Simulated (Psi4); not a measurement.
# BH2SeCl (SMILES ClB[SeH]): HF/STO-3G

Aim: the vertical singlet–triplet gap of BH2SeCl at HF/STO-3G, from 2 runs. 

Program for the calculation: Psi4 1.11.

**1. The system as given**

BH2SeCl has 5 atoms, charge 0, and is taken as a singlet. SMILES: `ClB[SeH]`. Geometry: relaxed at PBE0-D4/def2-TZVP. This is one conformer, not always the lowest.

Bond lengths: Cl1–B2 1.743 Å, B2–Se3 1.916 Å, B2–H4 1.188 Å, Se3–H5 1.469 Å. Angles: Cl1–B2–Se3 118.9°, Cl1–B2–H4 119.6°, Se3–B2–H4 121.5°, B2–Se3–H5 94.6°.

**2. Energy and forces at HF/STO-3G**

Input file bclh2se.dat:

```
memory 1600 MB

molecule system {
  0 1
  Cl    -4.03154171    -0.54802058    -0.51457242
  B     -0.76874059    -0.65101065    -0.08012439
  Se     1.09056095     2.45607704    -0.03004665
  H      0.25208947    -2.63333335     0.17763426
  H      3.55174025     1.23720369     0.36887454
  units au
  symmetry c1
}

set {
  puream true
  e_convergence 1e-09
  d_convergence 1e-08
  scf_type pk
}

energy_value, wavefunction = gradient("scf/STO-3G", return_wfn=True)
oeprop(wavefunction, "LOWDIN_CHARGES", "MULLIKEN_CHARGES", "WIBERG_LOWDIN_INDICES", title="SCF")
```

Started as:

```console
$ psi4 -i bclh2se.dat -o bclh2se.out -n 1
```

bclh2se.out:

```text
[...]
  Running in c1 symmetry.
[...]
  Nuclear repulsion =  197.787959400746558
[...]
  Multiplicity = 1
[...]
  Nalpha       = 29
  Nbeta        = 29
[...]
    Number of basis functions: 34
[...]
   @RHF iter   1: -2853.51314874912441   -3.04491e+00   1.42657e-02 ADIIS/DIIS
[...]
   @RHF iter  10: -2853.72812465429024   -2.72848e-12   2.06612e-09 DIIS
[...]
    Orbital Energies [Eh]
    ---------------------
    Doubly Occupied:
       1A   -455.642236     2A   -103.706602     3A    -58.805446
       4A    -53.520108     5A    -53.519218     6A    -53.518349
       7A    -10.389269     8A     -8.266102     9A     -7.832921
      10A     -7.828439    11A     -7.827643    12A     -7.501706
      13A     -6.106646    14A     -6.101575    15A     -6.095037
      16A     -1.725480    17A     -1.724555    18A     -1.717661
      19A     -1.712680    20A     -1.711965    21A     -1.043832
      22A     -0.858065    23A     -0.628391    24A     -0.543291
      25A     -0.470248    26A     -0.436914    27A     -0.413991
      28A     -0.359914    29A     -0.310097
[...]
  @RHF Final Energy: -2853.72812465429024
   => Energetics <=
    Nuclear Repulsion Energy =            197.7879594007465585
    One-Electron Energy =               -4382.3954036034510864
    Two-Electron Energy =                1330.8793195484147418
    Total Energy =                      -2853.7281246542897861
[...]
 Multipole Moments:
 ------------------------------------------------------------------------------------
     Multipole            Electronic (a.u.)      Nuclear  (a.u.)        Total (a.u.)
 ------------------------------------------------------------------------------------
 L = 1.  Multiply by 2.5417464519 to convert [e a0] to [Debye]
 Dipole X            :          5.9270411           -4.9913571            0.9356840
 Dipole Y            :          6.5780357           -6.8856145           -0.3075788
 Dipole Z            :          0.3670320           -0.2251241            0.1419079
 Magnitude           :                                                    0.9951116
[...]
  -Total Gradient:
     Atom            X                  Y                   Z
    ------   -----------------  -----------------  -----------------
       1        0.021977776272     0.004275112580     0.002618222951
       2       -0.031746178297     0.000200315507    -0.004185800383
       3       -0.011894416500     0.019730722141    -0.002788848303
       4        0.009293491876    -0.015785133178     0.002208827073
       5        0.012369326649    -0.008421016999     0.002147598651
[...]
  Mulliken Charges: (a.u.)
   Center  Symbol    Alpha    Beta     Spin     Total
       1    CL     8.60951  8.60951  0.00000 -0.21903
       2     B     2.39409  2.39409  0.00000  0.21183
       3    SE    16.98265 16.98265  0.00000  0.03470
       4     H     0.51517  0.51517  0.00000 -0.03033
       5     H     0.49859  0.49859  0.00000  0.00283
   Total alpha = 29.00000, Total beta = 29.00000, Total charge =  0.00000
  Lowdin Charges: (a.u.)
   Center  Symbol    Alpha    Beta     Spin     Total
       1    CL     8.55481  8.55481  0.00000 -0.10962
[...]
```

Run time: 1.6 s. Hardware: 1 thread of Intel Xeon 6975P-C (Granite Rapids), shared host; peak memory 0.19 GiB.

**3. The triplet, same level**

Input file input.inp:

```
memory 1600 MB

molecule {
  0 3
  Cl    -2.133400    -0.290000    -0.272300
  B     -0.406800    -0.344500    -0.042400
  Se     0.577100     1.299700    -0.015900
  H      0.133400    -1.393500     0.094000
  H      1.879500     0.654700     0.195200
  units angstrom
  symmetry c1
}

set {
  reference     uhf
  puream        true
  e_convergence 1e-09
  d_convergence 1e-08
  scf_type      pk
  maxiter       200
}

result, w = gradient("scf/STO-3G", return_wfn=True)
oeprop(w, "LOWDIN_CHARGES", "MULLIKEN_CHARGES", "DIPOLE")
```

Started as:

```console
$ psi4 -i input.inp -o input.out -n 1
```

input.out, cut to the lines that bear on the results:

```text
[...]
  Running in c1 symmetry.
[...]
  Nuclear repulsion =  197.787959191524664
[...]
  Multiplicity = 3
[...]
  Nalpha       = 30
  Nbeta        = 28
[...]
    Number of basis functions: 34
[...]
   @UHF iter   1: -2853.32432872320851   -2.85609e+00   1.17689e-02 ADIIS/DIIS
[...]
   @UHF iter  20: -2853.49879520515105   -4.54747e-13   6.11488e-09 DIIS
[...]
   @S^2 Observed:                2.011376906E+00
[...]
  @UHF Final Energy: -2853.49879520515105
   => Energetics <=
    Nuclear Repulsion Energy =            197.7879591915246635
    One-Electron Energy =               -4380.9910496912725648
    Two-Electron Energy =                1329.7042952945971592
    Total Energy =                      -2853.4987952051510547
  UHF NO Occupations:
  HONO-2 :   28  A 1.9966717
  HONO-1 :   29  A 1.0000000
[...]
  -Total Gradient:
     Atom            X                  Y                   Z
    ------   -----------------  -----------------  -----------------
       1        0.033133806094    -0.003300419150     0.004550918348
       2        0.032804423376     0.077662876807    -0.000534670036
       3       -0.057280642563    -0.030875615514    -0.005591372132
       4       -0.013123616908    -0.028611247348     0.000061034379
       5        0.004466029975    -0.014875594874     0.001514089444
[...]
 Multipole Moments:
 ------------------------------------------------------------------------------------
     Multipole            Electronic (a.u.)      Nuclear  (a.u.)        Total (a.u.)
 ------------------------------------------------------------------------------------
 L = 1.  Multiply by 2.5417464519 to convert [e a0] to [Debye]
 Dipole X            :          6.5651670           -4.9913571            1.5738099
 Dipole Y            :          7.5849275           -6.8856145            0.6993130
 Dipole Z            :          0.3879949           -0.2251242            0.1628707
 Magnitude           :                                                    1.7298680
[...]
  Mulliken Charges: (a.u.)
   Center  Symbol    Alpha    Beta     Spin     Total
       1    CL     8.67742  8.54302  0.13440 -0.22044
       2     B     3.12877  1.91896  1.20980 -0.04773
       3    SE    17.19021 16.58576  0.60445  0.22403
[...]
```

Wall time 1.6 s (1 thread of Intel Xeon 6975P-C (Granite Rapids), shared host); peak memory 0.19 GiB.

**4. Results**

At HF/STO-3G:

| quantity | value |
| --- | --- |
| singlet: total energy | -2853.72812 Eh |
| singlet: dipole moment | 2.53 D |
| singlet: HOMO energy | -8.44 eV |
| singlet: LUMO energy | 5.78 eV |
| singlet: HOMO–LUMO gap | 14.22 eV |
| singlet: largest force on an atom | 1.647 eV/Å |
| triplet: total energy | -2853.49880 Eh |
| triplet: dipole moment | 4.40 D |
| triplet: HOMO energy (highest over α and β) | -4.47 eV |
| triplet: LUMO energy (lowest over α and β) | -1.55 eV |
| triplet: ⟨S²⟩ | 2.011 |
| triplet: largest force on an atom | 4.335 eV/Å |
| vertical energy of the triplet above the singlet | 6.240 eV |

At this shape the triplet lies 6.24 eV (602 kJ/mol) above the singlet. The largest force (singlet) is 1.65 eV/Å: the shape isn't a stationary point for this species at this level. In a minimal basis such a difference can be off by several eV, whatever the method. Mulliken charges (singlet) run from -0.22 on Cl1 to +0.21 on B2. Mulliken charges (triplet) run from -0.22 on Cl1 to +0.22 on Se3; they depend strongly on the basis.
